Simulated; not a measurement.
**CH₆BFSSi: an energy map over bond length S4–C5 and dihedral B1–S4–C5–H9**

How does the energy of CH₆BFSSi, SMILES B[SiH](F)SC change over two coordinates at once? A grid of runs gives the map.

Program: an electronic-structure code. Level of theory: RKS PBE-D4/def2-SVP. These are calculated values, not measurements.

### 1 The starting structure

SMILES `B[SiH](F)SC`, 11 atoms, charge 0, spin multiplicity 1.

Atoms are counted from 1 here; the program's logs count them from 0.

Bond lengths: B1–Si2 1.955 Å, B1–S4 2.031 Å, B1–H6 1.216 Å, B1–H7 1.217 Å, Si2–F3 1.640 Å, Si2–S4 2.302 Å, Si2–H8 1.504 Å, S4–C5 1.833 Å, C5–H9 1.107 Å, C5–H10 1.106 Å, C5–H11 1.106 Å. Angles: Si2–B1–S4 70.5°, Si2–B1–H6 114.8°, Si2–B1–H7 119.0°, S4–B1–H6 107.5°, S4–B1–H7 111.7°, H6–B1–H7 120.9°, B1–Si2–F3 124.1°, B1–Si2–S4 56.3°, B1–Si2–H8 130.0°, F3–Si2–S4 110.5°, F3–Si2–H8 105.6°, S4–Si2–H8 104.2°, B1–S4–Si2 53.2°, B1–S4–C5 103.1°, Si2–S4–C5 100.8°, S4–C5–H9 107.9°, S4–C5–H10 108.6°, S4–C5–H11 111.4° and more.

As a file:

```xyz
11

B    -0.5580    1.4358   -0.1185
Si   -0.8691   -0.0408   -1.3616
F    -0.6372    0.0578   -2.9825
S     1.1144    0.2904   -0.2421
C     0.9204   -0.8821    1.1538
H    -0.3106    2.5036   -0.6457
H    -1.0558    1.3875    0.9911
H    -1.2111   -1.4801   -1.0876
H     1.2325   -0.3622    2.0797
H     1.5707   -1.7582    0.9718
H    -0.1308   -1.2087    1.2623
```

This geometry comes from a loose relaxation at PBE in a small basis, which is not shown.

### 3 The grid

The axes are (1) bond length S4–C5: 9 values from 1.539 to 2.383 Å; (2) dihedral B1–S4–C5–H9: 9 values from −171.0 to 9.0 °.

Nothing else is relaxed (all other coordinates rigid). Energies count from the relaxed molecule at the same level.

(The set-up runs are not shown.)

### 4 The run at bond length S4–C5 = 1.856 Å, dihedral B1–S4–C5–H9 = −81.0°

input.yaml

```yaml
crystal:
  periodic: [false, false, false]
  atoms:
    - { symbol: B, position_ang: [-0.562754, 1.436757, -0.119313] }
    - { symbol: Si, position_ang: [-0.868524, -0.040345, -1.3623] }
    - { symbol: F, position_ang: [-0.631076, 0.055525, -2.982366] }
    - { symbol: S, position_ang: [1.11162, 0.29158, -0.239781] }
    - { symbol: C, position_ang: [0.91713, -0.897966, 1.171563] }
    - { symbol: H, position_ang: [-0.315787, 2.505332, -0.646415] }
    - { symbol: H, position_ang: [-1.05778, 1.389087, 0.991229] }
    - { symbol: H, position_ang: [-1.201516, -1.48071, -1.087183] }
    - { symbol: H, position_ang: [1.237063, -0.38021, 2.095597] }
    - { symbol: H, position_ang: [1.562396, -1.77661, 0.984298] }
    - { symbol: H, position_ang: [-0.135414, -1.219033, 1.286253] }
basis:
  gaussian: { orbitals: def2-SVP }
hamiltonian:
  xc: pbe
  dispersion: d4
output:
  forces: true
```

Launch:

```
$ dft run input.yaml --threads 1 --pin off --max-ram 2560MiB --backend cpu --events-out ev --progress --plain --runs-dir out
```

Further runs follow: all other points of the grid.

What does the calculation give? Wanted: lowest point; highest computed point; largest force on an atom.

As calculated:

```
                       quantity                                                                                                                                                             value
                   lowest point                                                                                             bond length S4–C5 = 1.856 Å, dihedral B1–S4–C5–H9 = −81.0°, 0.0048 eV
         highest computed point                                                                             bond length S4–C5 = 1.539 Å, dihedral B1–S4–C5–H9 = −148.5°, 1.44 eV above the lowest
largest force on an atom (eV/Å)  0.4 at bond length S4–C5 = 1.856 Å, dihedral B1–S4–C5–H9 = −36.0° to 11.4 at bond length S4–C5 = 1.539 Å, dihedral B1–S4–C5–H9 = −36.0°; 0.4 at the lowest point
        time for the whole task                                                                                                                                   21 min on 1 thread, shared host
```

**Reading.** The lowest computed point is at bond length S4–C5 = 1.856 Å, dihedral B1–S4–C5–H9 = −81.0°, 0.0048 eV from the relaxed molecule at the same level. The grid is coarse, so the true minimum lies between grid points and may sit elsewhere than the lowest one. No other kind of well shows on this grid. The highest computed point, bond length S4–C5 = 1.539 Å, dihedral B1–S4–C5–H9 = −148.5°, lies 1.44 eV above the lowest. Round the minimum the two coordinates are nearly uncoupled.

Hardware for the timed run behind this: one thread of Arm Neoverse N1. The machine was shared with other jobs. The program was a development build.
